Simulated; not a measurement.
# GaP (ordered beta-tin type): the structure under pressure, part 2 of 3

The task, for GaP (ordered beta-tin type): follow the structure under pressure.

DFT r2SCAN, scalar-relativistic, plane waves, PAW.

### 3 Cell and atoms relaxed at 42.7 GPa

It takes the final geometry of step 2.

The input, input.yaml:

```yaml
crystal:
  lattice:
    - [-2.2821553306, 2.2821553306, 1.2687930157]
    - [2.2821553306, -2.2821553306, 1.2687930157]
    - [2.2821553306, 2.2821553306, -1.2687930157]
  atoms:
    - { symbol: Ga, position: [0.0, 0.0, 0.0] }
    - { symbol: P, position: [0.75, 0.25, 0.5] }
scf:
  occupations: { method: gaussian, width: 0.1 }
output:
  forces: true
  stress: true
  eigenvalues: true
hamiltonian:
  xc: r2scan
basis:
  ecutwfc: 500
kpoints:
  mp_grid: { grid: [16, 16, 16] }
relax:
  f_tol: 0.005
  max_steps: 60
  cell: { stress_tol: 0.05, p_target: 42.7 }
```

Run with:

```sh
$ dft run input.yaml --threads 4 --pin off --max-ram 10240MiB --backend cpu --events-out ev --progress --plain --runs-dir out
```

Log:

```text
Warning: RAYON_NUM_THREADS=4 ignored (pool sized by the plan → 4); use --threads N
Engine: dft, x86_64-unknown-linux-gnu
Pseudopotentials: kind: paw
Pseudopotential: Ga, paw, valence charge 13, recommended cutoff 500 eV (meta_gga), Ga.paw
Pseudopotential: P, paw, valence charge 5, recommended cutoff 500 eV (meta_gga), P.paw
Functional definition: r2SCAN
  parameter k0 = 0.174
  parameter k1 = 0.065
  parameter a1 = 4.9479
  exchange = r2scan_x(k0 = k0, k1 = k1, a1 = a1)
  correlation = r2scan_c
Crystal: 2 atoms, lattice volume = 26.433 Å³
Basis set: ecut = 500 eV, 681 PW (Γ), exchange–correlation on 108×108×108 points (64 copies of the dense FFT grid, shifted against one another)
Bands: 13, of which v1, the nominal top of the filled ones, is band 9 counted from 1 (8 counted from 0)
Symmetry: 8 space group operations
Space group: I-4m2 (ITA 119), of the structure as read, at distance tolerance 3.0e-5 Å
k-points: 349 of 4096 (time reversal used)
Non-local potential: Ga, projectors of the file, l = 0: 2, l = 1: 2, l = 2: 3, l = 3: 1
Non-local potential: P, projectors of the file, l = 0: 2, l = 1: 2, l = 2: 2
PAW form: soft (Blöchl's): semilocal exchange-correlation on the pseudo side does not see the compensation charge
PAW frozen core: Ga, regenerated for the run's functional (the file was generated under x = pbe(κ = 0.804, μ = 0.2195149727645171), c = pbe(β = 0.06672455060314922))
PAW frozen core: P, regenerated for the run's functional (the file was generated under x = pbe(κ = 0.804, μ = 0.2195149727645171), c = pbe(β = 0.06672455060314922))
PAW one-centre angular grid: Ga, 590 points (default); XC on 160 Gauss nodes
PAW one-centre angular grid: P, 302 points (default); XC on 160 Gauss nodes
Initial density: superposition of atomic densities (neutral atoms: chi_scale 0, normalization atom), corrected by the library's trained network
Initial wavefunctions: pseudopotential atomic-orbital guess
Functional: x = r2scan, c = r2scan; τ floored in thin density (d = 2e-4 eV/Å³)
SCF iter   1: F=—  HF=-4548.721316 eV  |F-HF|=—  |Δ(HF+E_count)|=         —  Δρ=1.06e-2  dr2=1.75e-2  dr2_τ=1.23e-2  ethr=1.77e-3  ⟨swp⟩=6.0  Hψ=29038  notcnv=0
preconditioner: auto → none  [metal: Δε(μ)=0.043 eV  Ē_g=17.694 eV  σ=0.100 eV  W_gap=0.24  n_scr=4 (ndim 8)  ℏωp=30.6 eV  f_vac=0.000  D(μ)=0.35/eV (n_scr^D=0)  sad-step TF]
SCF iter   2: F=—  HF=-4548.783793 eV  |F-HF|=—  |Δ(HF+E_count)|=   6.25e-2  Δρ=3.43e-3  dr2=1.53e-3  dr2_τ=1.32e-4  ethr=9.72e-5  ⟨swp⟩=2.0  Hψ=11806  notcnv=0  defer=60
SCF iter   3: F=—  HF=-4548.783857 eV  |F-HF|=—  |Δ(HF+E_count)|=   6.40e-5  Δρ=2.37e-3  dr2=6.96e-4  dr2_τ=2.25e-5  ethr=8.49e-6  ⟨swp⟩=2.3  Hψ=6684  notcnv=0  defer=60
SCF iter   4: F=—  HF=-4548.784285 eV  |F-HF|=—  |Δ(HF+E_count)|=   4.28e-4  Δρ=4.95e-4  dr2=1.07e-4  dr2_τ=3.00e-6  ethr=3.86e-6  ⟨swp⟩=2.0  Hψ=6013  notcnv=0  defer=60
SCF iter   5: F=—  HF=-4548.784258 eV  |F-HF|=—  |Δ(HF+E_count)|=   2.70e-5  Δρ=6.74e-5  dr2=1.51e-6  dr2_τ=2.83e-8  ethr=5.92e-7  ⟨swp⟩=2.0  Hψ=5442  notcnv=0  defer=60
SCF iter   6: F=—  HF=-4548.784258 eV  |F-HF|=—  |Δ(HF+E_count)|=   7.76e-7  Δρ=2.25e-5  dr2=9.31e-8  dr2_τ=2.22e-9  ethr=5.56e-10  ⟨swp⟩=4.8  Hψ=25084  notcnv=0
SCF iter   7: F=-4548.784258 eV  HF=-4548.784258 eV  |F-HF|=4.19e-9  |Δ(HF+E_count)|=   9.35e-8  Δρ=5.08e-6  dr2=8.71e-9  dr2_τ=9.72e-11  ethr=5.17e-10  ⟨swp⟩=2.8  Hψ=17018  notcnv=0
SCF 1 converged in 7 iterations: F = -4548.784258 eV  dr2 = 8.71e-9
relax step   1: F+E_penalty+E_count = -4548.78425844 eV  Δ(F+E_penalty+E_count) = +0.000e0 eV  max|allowed force component| = 1.249e-16 eV/Å  Δτ_max = 0.0000 Å  P = +30.679 GPa  Ω = 26.433 Å³  (7 SCF iters, dr2 threshold 1.00e-7 eV, accepted)
Crystal: 2 atoms, lattice volume = 25.039 Å³
Basis set: ecut = 500 eV, 633 PW (Γ), exchange–correlation on 108×108×108 points (64 copies of the dense FFT grid, shifted against one another)
Initial density: handed on by an earlier stage of this run
Initial wavefunctions: those handed on with the density
iter 1 solved again at ethr=4.38e-6 eV; its pass at ethr=3.10e-3 eV (dr2=7.88e-4 eV) is discarded
SCF iter   1: F=—  HF=-4548.439937 eV  |F-HF|=—  |Δ(HF+E_count)|=         —  Δρ=2.63e-3  dr2=7.97e-4  dr2_τ=6.32e-3  ethr=4.38e-6  ⟨swp⟩=1.8  Hψ=33631  notcnv=0
preconditioner: auto → none  [metal: Δε(μ)=0.078 eV  Ē_g=17.884 eV  σ=0.100 eV  W_gap=0.42  n_scr=4 (ndim 8)  ℏωp=31.5 eV  f_vac=0.000  D(μ)=0.31/eV (n_scr^D=0)]
SCF iter   2: F=—  HF=-4548.463712 eV  |F-HF|=—  |Δ(HF+E_count)|=   2.38e-2  Δρ=1.73e-3  dr2=7.25e-4  dr2_τ=2.37e-5  ethr=4.38e-6  ⟨swp⟩=2.0  Hψ=8997  notcnv=0
SCF iter   3: F=—  HF=-4548.463785 eV  |F-HF|=—  |Δ(HF+E_count)|=   7.29e-5  Δρ=6.69e-4  dr2=8.52e-5  dr2_τ=1.38e-6  ethr=4.03e-6  ⟨swp⟩=2.0  Hψ=5805  notcnv=0
SCF iter   4: F=—  HF=-4548.463832 eV  |F-HF|=—  |Δ(HF+E_count)|=   4.68e-5  Δρ=3.26e-4  dr2=1.32e-5  dr2_τ=2.78e-7  ethr=4.73e-7  ⟨swp⟩=2.0  Hψ=7674  notcnv=0
SCF iter   5: F=—  HF=-4548.463831 eV  |F-HF|=—  |Δ(HF+E_count)|=   7.76e-7  Δρ=7.44e-5  dr2=2.29e-6  dr2_τ=3.73e-8  ethr=7.31e-8  ⟨swp⟩=2.0  Hψ=7679  notcnv=0
SCF iter   6: F=—  HF=-4548.463831 eV  |F-HF|=—  |Δ(HF+E_count)|=   6.61e-7  Δρ=4.44e-5  dr2=8.81e-7  dr2_τ=2.81e-9  ethr=1.27e-8  ⟨swp⟩=2.1  Hψ=6605  notcnv=0
SCF iter   7: F=-4548.463830 eV  HF=-4548.463830 eV  |F-HF|=8.56e-8  |Δ(HF+E_count)|=   2.50e-7  Δρ=2.03e-5  dr2=1.54e-7  dr2_τ=7.32e-10  ethr=1.11e-9  ⟨swp⟩=2.8  Hψ=18200  notcnv=0
the search or the solves at the SCF's close seem to have found levels that the self-consistency loop had missed (the run counts 1). By its estimate they hold under 1e-12 electrons; where the run keeps them, the occupations were computed again with them
SCF 2 converged in 7 iterations: F = -4548.463830 eV  dr2 = 1.54e-7
relax step   2: F+E_penalty+E_count = -4548.46383031 eV  Δ(F+E_penalty+E_count) = +3.204e-1 eV  max|allowed force component| = 6.939e-18 eV/Å  Δτ_max = 0.0000 Å  P = +43.718 GPa  Ω = 25.039 Å³  energy of the carried Pulay correction = +5.943e-4 eV  (7 SCF iters, dr2 threshold 2.00e-7 eV, accepted)
Crystal: 2 atoms, lattice volume = 25.140 Å³
iter 1 solved again at ethr=3.76e-8 eV; its pass at ethr=3.10e-3 eV (dr2=6.77e-6 eV) is discarded
SCF iter   1: F=—  HF=-4548.490897 eV  |F-HF|=—  |Δ(HF+E_count)|=         —  Δρ=2.23e-4  dr2=6.39e-6  dr2_τ=3.76e-5  ethr=3.76e-8  ⟨swp⟩=2.0  Hψ=30898  notcnv=0
preconditioner: auto → none  [metal: Δε(μ)=0.067 eV  Ē_g=17.885 eV  σ=0.100 eV  W_gap=0.36  n_scr=4 (ndim 8)  ℏωp=31.4 eV  f_vac=0.000  D(μ)=0.33/eV (n_scr^D=0)]
SCF iter   2: F=—  HF=-4548.491048 eV  |F-HF|=—  |Δ(HF+E_count)|=   1.51e-4  Δρ=1.42e-4  dr2=4.93e-6  dr2_τ=1.26e-7  ethr=3.55e-8  ⟨swp⟩=2.0  Hψ=7690  notcnv=0
SCF iter   3: F=—  HF=-4548.491048 eV  |F-HF|=—  |Δ(HF+E_count)|=   4.12e-7  Δρ=5.14e-5  dr2=8.22e-7  dr2_τ=1.53e-8  ethr=2.74e-8  ⟨swp⟩=2.0  Hψ=5896  notcnv=0
SCF iter   4: F=-4548.491048 eV  HF=-4548.491048 eV  |F-HF|=6.28e-8  |Δ(HF+E_count)|=   6.64e-9  Δρ=1.81e-5  dr2=4.87e-8  dr2_τ=1.24e-9  ethr=1.11e-9  ⟨swp⟩=3.2  Hψ=19893  notcnv=0
SCF 3 converged in 4 iterations: F = -4548.491048 eV  dr2 = 4.87e-8
relax step   3: F+E_penalty+E_count = -4548.49104835 eV  Δ(F+E_penalty+E_count) = -2.722e-2 eV  max|allowed force component| = 1.388e-17 eV/Å  Δτ_max = 0.0000 Å  P = +42.643 GPa  Ω = 25.140 Å³  energy of the carried Pulay correction = +5.497e-4 eV  (4 SCF iters, dr2 threshold 2.00e-7 eV, accepted)
Crystal: 2 atoms, lattice volume = 25.134 Å³
iter 1 solved again at ethr=1.28e-9 eV; its pass at ethr=3.10e-3 eV (dr2=2.31e-7 eV) is discarded
SCF iter   1: F=—  HF=-4548.489477 eV  |F-HF|=—  |Δ(HF+E_count)|=         —  Δρ=2.73e-5  dr2=2.34e-7  dr2_τ=1.98e-7  ethr=1.28e-9  ⟨swp⟩=2.0  Hψ=30912  notcnv=0
preconditioner: auto → none  [metal: Δε(μ)=0.068 eV  Ē_g=17.884 eV  σ=0.100 eV  W_gap=0.36  n_scr=4 (ndim 8)  ℏωp=31.4 eV  f_vac=0.000  D(μ)=0.33/eV (n_scr^D=0)]
SCF iter   2: F=-4548.489477 eV  HF=-4548.489478 eV  |F-HF|=4.32e-8  |Δ(HF+E_count)|=   4.63e-7  Δρ=1.36e-5  dr2=5.28e-8  dr2_τ=1.53e-9  ethr=3.29e-10  ⟨swp⟩=3.1  Hψ=18546  notcnv=0
SCF 4 converged in 2 iterations: F = -4548.489477 eV  dr2 = 5.28e-8
relax step   4: F+E_penalty+E_count = -4548.48947748 eV  Δ(F+E_penalty+E_count) = +1.571e-3 eV  max|allowed force component| = 2.082e-17 eV/Å  Δτ_max = 0.0000 Å  P = +42.699 GPa  Ω = 25.134 Å³  energy of the carried Pulay correction = +5.521e-4 eV  (2 SCF iters, dr2 threshold 5.92e-8 eV, accepted)
iter 1 solved again at ethr=1.30e-9 eV; its pass at ethr=3.10e-3 eV (dr2=2.34e-7 eV) is discarded
SCF iter   1: F=—  HF=-4548.489275 eV  |F-HF|=—  |Δ(HF+E_count)|=         —  Δρ=3.29e-5  dr2=2.45e-7  dr2_τ=8.83e-8  ethr=1.30e-9  ⟨swp⟩=2.0  Hψ=30916  notcnv=0
preconditioner: auto → none  [metal: Δε(μ)=0.068 eV  Ē_g=17.884 eV  σ=0.100 eV  W_gap=0.37  n_scr=4 (ndim 8)  ℏωp=31.4 eV  f_vac=0.000  D(μ)=0.33/eV (n_scr^D=0)]
SCF iter   2: F=—  HF=-4548.489275 eV  |F-HF|=—  |Δ(HF+E_count)|=   8.77e-8  Δρ=1.22e-5  dr2=2.84e-8  dr2_τ=3.17e-10  ethr=1.30e-9  ⟨swp⟩=2.5  Hψ=6788  notcnv=0
SCF iter   3: F=-4548.489275 eV  HF=-4548.489275 eV  |F-HF|=6.39e-10  |Δ(HF+E_count)|=   1.74e-9  Δρ=3.34e-6  dr2=1.74e-9  dr2_τ=3.77e-11  ethr=3.87e-11  ⟨swp⟩=4.2  Hψ=15618  notcnv=0
SCF 5 converged in 3 iterations: F = -4548.489275 eV  dr2 = 1.74e-9
relax step   5: F+E_penalty+E_count = -4548.48927476 eV  Δ(F+E_penalty+E_count) = +2.027e-4 eV  max|allowed force component| = 1.735e-18 eV/Å  Δτ_max = 0.0000 Å  P = +42.701 GPa  Ω = 25.134 Å³  energy of the carried Pulay correction = +5.523e-4 eV  (3 SCF iters, dr2 threshold 6.97e-9 eV, accepted)
Basis set: ecut = 500 eV, 633 PW (Γ), exchange–correlation on 100×100×100 points (64 copies of the dense FFT grid, shifted against one another)
Initial wavefunctions: pseudopotential atomic-orbital guess (no wavefunctions were taken with the density)
iter 1 solved again at ethr=2.44e-7 eV; its pass at ethr=3.10e-3 eV (dr2=4.39e-5 eV) is discarded
SCF iter   1: F=—  HF=-4548.488773 eV  |F-HF|=—  |Δ(HF+E_count)|=         —  Δρ=7.73e-5  dr2=5.07e-7  dr2_τ=3.27e-7  ethr=2.44e-7  ⟨swp⟩=3.1  Hψ=40300  notcnv=0
SCF iter   2: F=—  HF=-4548.488774 eV  |F-HF|=—  |Δ(HF+E_count)|=   3.84e-7  Δρ=4.91e-5  dr2=2.42e-7  dr2_τ=1.36e-8  ethr=2.82e-9  ⟨swp⟩=2.2  Hψ=7490  notcnv=0
SCF iter   3: F=—  HF=-4548.488774 eV  |F-HF|=—  |Δ(HF+E_count)|=   1.71e-7  Δρ=1.17e-5  dr2=5.08e-8  dr2_τ=1.20e-9  ethr=1.34e-9  ⟨swp⟩=2.0  Hψ=7676  notcnv=0
SCF iter   4: F=—  HF=-4548.488774 eV  |F-HF|=—  |Δ(HF+E_count)|=   3.60e-8  Δρ=3.64e-6  dr2=1.37e-9  dr2_τ=3.84e-11  ethr=2.82e-10  ⟨swp⟩=2.0  Hψ=7658  notcnv=0
SCF iter   5: F=—  HF=-4548.488774 eV  |F-HF|=—  |Δ(HF+E_count)|=   1.48e-9  Δρ=7.10e-7  dr2=1.72e-10  dr2_τ=2.49e-12  ethr=7.64e-12  ⟨swp⟩=2.7  Hψ=7371  notcnv=0
SCF iter   6: F=-4548.488774 eV  HF=-4548.488774 eV  |F-HF|=9.09e-13  |Δ(HF+E_count)|=  4.27e-11  Δρ=2.67e-7  dr2=9.01e-12  dr2_τ=4.17e-13  ethr=1.00e-12  ⟨swp⟩=4.3  Hψ=22346  notcnv=0
SCF 6 converged in 6 iterations: F = -4548.488774 eV  dr2 = 9.01e-12
relax step   6: F+E_penalty+E_count = -4548.48877375 eV  Δ(F+E_penalty+E_count) = +5.010e-4 eV  max|allowed force component| = 6.939e-18 eV/Å  Δτ_max = 0.0000 Å  P = +42.689 GPa  Ω = 25.134 Å³  stress off target by 1.72e-2 GPa  SCF on the basis re-selected at this cell (its energy is not comparable with the rows above)  (6 SCF iters)
basis re-selected at this cell: Δ(F+E_penalty+E_count) = +5.010e-4 eV, ΔP = -0.013 GPa vs the last step (what re-selecting the basis moved, of the pressure what is left beyond the Pulay correction that the steps carried, after the strain that the cell walked since its last selection, with what the two solves' SCF thresholds leave and, on support functions, any second-order correction that the steps lacked; it is no measure of the basis error at this ecutwfc). The dense FFT grid was sized anew with the basis: this SCF ran on 25×25×25 points, the steps before it on 27×27×27, so part of this shift can come from that change (see relax.cell in the input reference). This SCF's stress stands 1.72e-2 GPa from its target on what of the cell is left free (relax.cell.stress_tol is 5.00e-2 GPa) and its largest allowed force component is 6.94e-18 eV/Å (relax.f_tol is 5.00e-3 eV/Å): within both
SCF converged after 6 iterations
Free energy (F): -4548.488774 eV
Harris-Foulkes:  -4548.488774 eV  (|F-HF|=9.09e-13)
Internal energy: -4548.487124 eV  (E = F + TS)
E sigma→0 (E₀):  -4548.487949 eV
Entropy (-TS):   -0.001650 eV (-0.825 meV/atom)
Fermi energy:    14.950133 eV
--- Per-component energies (eV) ---
  E_band       = 50.480036
  E_kinetic    = 195.896684
  E_local      = -1771.616014  (includes V_loc(G=0)·N_el)
  E_nonlocal   = 459.375267
  E_hartree    = 860.191497
  E_xc         = -126.101272
  E_vxc        = -132.373031  (∫ρ·V_xc dr)
  E_paw        = -2576.939901  (= ΣΔE_a)
  E_vpaw       = -427.677833  (= ΣTr[D̂ρ^β])
  E_aug_tail   = -0.000042  (compensation charges beyond the density's cutoff)
  E_vtau       = 6.491991  (kinetic-family band-sum trace: ∫τ·v_τ [+ j·A + Jᵃ·Aᵃ] dr)
  E_ewald      = -1588.549430
  E_core_change = -0.743912  (= ΣΔE_core)
  E_smearing   = -0.001650  (= −TS)
  E_closure    = 0.000000  (closes the sum)
  Σ components = -4548.488774   (vs F -4548.488774, Δ=0.00e0)
--- Forces (eV/Å), atoms counted from 1 ---
  atom   1  Ga     0.00000000     0.00000000     0.00000000
  atom   2  P     -0.00000000     0.00000000    -0.00000000
  max |Σ_I F_I| component: 1.39e-17 eV/Å
--- Stress (GPa, compression-positive) ---
       42.691839       0.000000       0.000000
        0.000000      42.691839       0.000000
        0.000000       0.000000      42.682823
  P = ⅓ Tr σ = 42.6888 GPa (426.888 kbar)
--- Band table (eV; the first three rows and the last of 349) ---
  k-point 0: bands = ["-2.6370", "-1.6071", "-1.2678", "-1.2099", "-0.9718", "-0.9718", "10.9845", "10.9845", "13.0270", "17.5927", "22.3218", "26.0994", "26.3268"]
  k-point 1: bands = ["-2.5818", "-1.6074", "-1.2647", "-1.2150", "-0.9716", "-0.9702", "10.2446", "11.0479", "13.6125", "17.8731", "22.2515", "24.6662", "25.7841"]
  k-point 2: bands = ["-2.4181", "-1.6078", "-1.2554", "-1.2291", "-0.9706", "-0.9658", "8.9425", "11.2361", "14.4453", "18.7083", "22.0148", "23.2577", "24.9162"]
  k-point 348: bands = ["-1.9681", "-1.6693", "-1.0234", "-0.9396", "-0.9396", "3.1941", "6.0786", "6.0786", "7.1181", "20.4518", "22.1317", "30.5229", "30.5229"]
--- Relaxed structure (5 steps of the walk, 5 accepted, 1 SCFs on fresh bases) ---
  F+E_penalty+E_count = -4548.48877375 eV   max|allowed force component| = 6.939e-18 eV/Å   (the final SCF, on the basis selected at the relaxed cell)
  cell:  # Å, volume = 25.1336 Å³
    - [-2.248990278908239, 2.248990278908239, 1.242282049696219]
    - [2.248990278908239, -2.248990278908239, 1.242282049696219]
    - [2.248990278908239, 2.248990278908239, -1.242282049696219]
  atoms:
    - { symbol: Ga, position: [7.15728159077319e-34, -8.234362317197179e-34, -1.815371308982233e-33] }
    - { symbol: P, position: [0.75, 0.24999999999999997, 0.5] }
```

It took 61 s on 4 threads of Intel Xeon at 2.70GHz, shared host; peak memory 0.65 GiB.

Step by step:

| step | E - E(step 1) (eV/cell) | largest force component (eV/Å) | pressure (GPa) | volume (Å³) |
| --- | --- | --- | --- | --- |
| 1 | 0.0000 | 0.0000 | 30.68 | 26.43 |
| 2 | 0.3204 | 0.0000 | 43.72 | 25.04 |
| 3 | 0.2932 | 0.0000 | 42.64 | 25.14 |
| 4 | 0.2948 | 0.0000 | 42.70 | 25.13 |
| 5 | 0.2950 | 0.0000 | 42.70 | 25.13 |
| 6 | 0.2955 | 0.0000 | 42.69 | 25.13 |

Step 1 is the start. Step 6 repeats the geometry before it on a plane-wave basis chosen anew for that cell, so its energy need not be comparable with the rows above.

Lengths and angles in the start's conventional setting:

«Before» is this run's own start.

|  | before | after | change |
| --- | --- | --- | --- |
| a (Å) | 4.564 | 4.498 | -1.5 % |
| b (Å) | 4.564 | 4.498 | -1.5 % |
| c (Å) | 2.538 | 2.485 | -2.1 % |
| volume (Å³/atom) | 13.22 | 12.57 | -4.9 % |
| shortest distance (Å) | 2.369 | 2.333 | -1.5 % |
| space group (0.01 Å) | I-4m2 | I-4m2 | same |

The run keeps the 8 symmetry operations of the start, so it could not have lowered the symmetry.

(Part 2 of 3 ends here.)
